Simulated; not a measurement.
# Monolayer TaS2 (1T type, a generated structure): relaxation and tunnelling images

The task: relax monolayer TaS2 (1T type, a generated structure) and compute the vacuum tail of its states by energy, as an STM tip samples it.

Program: an electronic-structure code. Level of theory: DFT PBE+D3(BJ), scalar-relativistic, plane waves, PAW. These are calculated values, not measurements.

## (1) Starting point

The structure is trigonal, space group P-3m1 (No. 164). Conventional cell: a = 3.719 Å, b = 3.719 Å, c = 21.154 Å, α = 90.00°, β = 90.00°, γ = 120.00°. Around Ta (site symmetry -3m) lie 6 S at 2.66 Å. Around S (site symmetry 3m) lie 3 Ta at 2.66 Å.

As a file:

```cif
data_structure
_symmetry_space_group_name_H-M 'P 1'
_symmetry_Int_Tables_number 1
_cell_length_a 3.7191
_cell_length_b 3.7191
_cell_length_c 21.1544
_cell_angle_alpha 90.000
_cell_angle_beta 90.000
_cell_angle_gamma 120.000
_cell_volume 253.40
loop_
_atom_site_label
_atom_site_type_symbol
_atom_site_fract_x
_atom_site_fract_y
_atom_site_fract_z
_atom_site_occupancy
Ta1 Ta 0.00000 0.00000 0.50000 1
S1 S 0.33333 0.66667 0.57456 1
S2 S 0.66667 0.33333 0.42544 1
```

Free-standing sheet.

## (2) Relaxing the sheet and its cell in the plane

input.yaml reads:

```yaml
crystal:
  lattice:
    - [3.7190832, 0.0, 0.0]
    - [-1.8595416, 3.22082053, 0.0]
    - [0.0, 0.0, 21.1543814496]
  atoms:
    - { symbol: Ta, position: [0.0, 0.0, 0.5] }
    - { symbol: S, position: [0.33333333, 0.66666667, 0.5745562204] }
    - { symbol: S, position: [0.66666667, 0.33333333, 0.4254437796] }
basis:
  ecutwfc: 420.0
  fft_grid_basis: typed
kpoints:
  mp_grid: { grid: [12, 12, 1] }
hamiltonian:
  xc: pbe
  dispersion: d3bj
  pseudopotentials: { kind: paw }
scf:
  occupations: { method: gaussian, width: 0.05 }
output:
  forces: true
  eigenvalues: true
  stress: true
efield:
  axis: 3
  dipole_correction: true
  ramp_width: 0.04
relax:
  adjacent_minimum: "off"
  f_tol: 0.02
  max_steps: 60
  cell: { fix: [c, alpha, beta], stress_tol: 0.05 }
```

Launch:

```
dft run input.yaml --threads 1 --pin off --max-ram 2211MiB --backend cpu --events-out ev --progress --plain --runs-dir out
```

Standard output (excerpt; [...] marks lines left out):

```text
Warning: RAYON_NUM_THREADS=1 ignored (pool sized by the plan → 1); use --threads N
[...]
Pseudopotentials: kind: paw
Pseudopotential: Ta, paw, valence charge 13, recommended cutoff 420 eV (normal), Ta.paw
Pseudopotential: S, paw, valence charge 6, recommended cutoff 420 eV (normal), S.paw
Functional definition: PBE
[...]
Crystal: 3 atoms, lattice volume = 253.398 Å³
Basis set: ecut = 420 eV, 4979 PW (Γ), exchange–correlation on 50×50×288 points (8 copies of the dense FFT grid, shifted against one another)
Bands: 17, of which v1, the nominal top of the filled ones, is band 13 counted from 1 (12 counted from 0)
Symmetry: 6 space group operations
k-points: 19 of 144 (time reversal used)
[...]
SCF iter   1: F=—  HF=-11739.164228 eV  |F-HF|=—  |Δ(HF+E_count)|=         —  Δρ=1.15e-3  dr2=8.38e-3  ethr=1.77e-3  p=0.000 e·Å  D=4.50e-15 V/Å  ΔV_dip=-0.00 eV  dr2_dipole=9.18e-10  V_vac-E_F(+/−)=5.49/5.49 eV  ⟨swp⟩=8.4  Hψ=2041  notcnv=0
[...]
relax step   1: F+E_penalty+E_count = -11739.16533370 eV  Δ(F+E_penalty+E_count) = +0.000e0 eV  max|allowed force component| = 2.120e0 eV/Å  Δτ_max = 0.0000 Å  P = -5.359 GPa  Ω = 253.398 Å³  fix = [c, alpha, beta]  reactions: c -4.230 GPa  (6 SCF iters, dr2 threshold 1.00e-7 eV, accepted)
[...]
Dipole field:    D = -0.000000 V/Å  (p = -0.000000 e·Å, saw-weighted, corrected)
Work function:   Φ+ = 5.0146 eV   Φ− = 5.0146 eV
Levels:          The Fermi level and band energies are counted from a zero that moves with the ramp; work functions are not
[...]
--- Forces (eV/Å), atoms counted from 1 ---
  atom   1  Ta    -0.00000000     0.00000000     0.00000005
  atom   2  S     -0.00000000     0.00000000    -0.00275984
  atom   3  S     -0.00000000    -0.00000000     0.00275979
[...]
--- Stress (GPa, compression-positive) ---
       -0.004251      -0.000000       0.000000
       -0.000000      -0.004251      -0.000000
        0.000000      -0.000000      -0.010309
  P = ⅓ Tr σ = -0.0063 GPa (-0.063 kbar)
--- Band table (eV; the first three rows and the last of 19) ---
  k-point 0: bands = ["-69.4790", "-35.9414", "-35.9127", "-35.9127", "-15.4290", "-13.9608", "-6.9449", "-4.4667", "-4.4667", "-3.3490", "-1.3759", "-1.3759", "-0.5214", "-0.5214", "-0.3208", "3.3305", "3.3305"]
[...]
--- Relaxed structure (6 steps of the walk, 6 accepted, 1 SCFs on fresh bases) ---
  F+E_penalty+E_count = -11740.34116310 eV   max|allowed force component| = 2.760e-3 eV/Å   (the final SCF, on the basis selected at the relaxed cell)
  cell:  # Å, volume = 205.0030 Å³
    - [3.3451421692232644, -6.0368102324510735e-34, -8.781190387739807e-82]
    - [-1.6725710846116322, 2.8969780978179314, -5.554190504719257e-82]
    - [-4.994796864008326e-81, -6.531745191740824e-81, 21.1543814496]
  atoms:
    - { symbol: Ta, position: [-5.257391620359268e-26, -1.826126802936128e-34, 0.49999999992790156] }
    - { symbol: S, position: [0.33333333333333326, 0.6666666666666665, 0.5728299301831108] }
    - { symbol: S, position: [0.6666666666666665, 0.33333333333333326, 0.4271700698889877] }
```

It took 97 s on 1 thread of Arm Neoverse N1, shared host; peak memory 0.43 GiB.

The steps of the relaxation:

| step | energy from step 1 (eV/cell) | largest force component (eV/Å) |
| --- | --- | --- |
| 1 | 0.0000 | 2.1197 |
| 2 | -0.7189 | 0.3576 |
| 3 | -1.0979 | 0.3611 |
| 4 | -1.1673 | 0.1874 |
| 5 | -1.1764 | 0.0319 |
| 6 | -1.1767 | 0.0031 |
| 7 | -1.1758 | 0.0028 |

Step 1 is the start. Step 7 repeats the geometry before it on a plane-wave basis chosen anew for that cell, so its energy need not be comparable with the rows above.


|  | before | after | change |
| --- | --- | --- | --- |
| a (Å) | 3.719 | 3.345 | -10.1 % |
| b (Å) | 3.719 | 3.345 | -10.1 % |
| γ (°) | 120.00 | 120.00 | +0.0 % |
| thickness between outer atoms (Å) | 3.154 | 3.081 | -2.3 % |

A dipole layer in the vacuum cancels the field that periodic copies would set up if the slab's two faces differ.

This gives work function 5.01 eV.

## (3) The cell for the images

Clean surface before relaxation. Layers, bottom to top:

```
plane  atoms per cell  height over the lowest (Å)
    1               S                        0.00
    2              Ta                        1.54
    3               S                        3.08
```

## (4) Relaxing the atoms

input.yaml reads:

```yaml
crystal:
  lattice:
    - [3.3451421692, 0.0, 0.0]
    - [-1.6725710846, 2.8969780978, 0.0]
    - [0.0, 0.0, 21.0813442466]
  atoms:
    - { symbol: Ta, position: [0.0, 0.0, 0.4999999999] }
    - { symbol: S, position: [0.3333333333, 0.6666666667, 0.5730822525] }
    - { symbol: S, position: [0.6666666667, 0.3333333333, 0.4269177475] }
basis:
  ecutwfc: 420.0
  fft_grid_basis: typed
kpoints:
  mp_grid: { grid: [9, 9, 1] }
hamiltonian:
  xc: pbe
  dispersion: d3bj
  pseudopotentials: { kind: paw }
scf:
  occupations: { method: gaussian, width: 0.05 }
output:
  forces: true
  eigenvalues: true
efield:
  axis: 3
  dipole_correction: true
  ramp_width: 0.04
relax:
  adjacent_minimum: "off"
  f_tol: 0.04
  max_steps: 40
```

Launch:

```
dft run input.yaml --threads 1 --pin off --max-ram 2211MiB --backend cpu --events-out ev --progress --plain --runs-dir out
```

Standard output (excerpt; [...] marks lines left out):

```text
Warning: RAYON_NUM_THREADS=1 ignored (pool sized by the plan → 1); use --threads N
[...]
[... 4 set-up lines as earlier in the session ...]
[...]
Crystal: 3 atoms, lattice volume = 204.295 Å³
Basis set: ecut = 420 eV, 4043 PW (Γ), exchange–correlation on 48×48×288 points (8 copies of the dense FFT grid, shifted against one another)
Bands: 17, of which v1, the nominal top of the filled ones, is band 13 counted from 1 (12 counted from 0)
[... 1 set-up line as earlier in the session ...]
k-points: 12 of 81 (time reversal used)
[...]
Work function:   Φ+ = 5.1194 eV   Φ− = 5.1194 eV
Levels:          The Fermi level and band energies are counted from a zero that moves with the ramp; work functions are not
[...]
--- Forces (eV/Å), atoms counted from 1 ---
  atom   1  Ta    -0.00000000    -0.00000000    -0.00000185
  atom   2  S      0.00000000    -0.00000000     0.02308218
  atom   3  S     -0.00000000     0.00000000    -0.02307608
[...]
--- Band table (eV; the first three rows and the last of 12) ---
  k-point 0: bands = ["-69.5071", "-35.9722", "-35.9346", "-35.9346", "-15.4118", "-13.9415", "-6.9306", "-4.4604", "-4.4604", "-3.3274", "-1.3574", "-1.3574", "-0.5301", "-0.5301", "-0.3250", "3.3375", "3.3375"]
[...]
--- Relaxed structure (2 steps of the walk, 2 accepted, 0 SCFs on fresh bases) ---
  F+E_penalty+E_count = -11740.33635777 eV   max|allowed force component| = 2.308e-2 eV/Å
  atoms:
    - { symbol: Ta, position: [0.0, 0.0, 0.4999999999000001] }
    - { symbol: S, position: [0.3333333333333333, 0.6666666666666666, 0.5730822525000001] }
    - { symbol: S, position: [0.6666666666666666, 0.3333333333333333, 0.42691774750000006] }
```

Run time: 13 s. Hardware: 1 thread of Arm Neoverse N1, shared host; peak memory 0.37 GiB.

The steps of the relaxation:

| step | energy from step 1 (eV/cell) | largest force component (eV/Å) |
| --- | --- | --- |
| 1 | 0.0000 | 0.0230 |
| 2 | 0.0000 | 0.0231 |

Step 1 is the start.

Read from this run: work function 5.12 eV.

(Continued in part 2 of 2.)
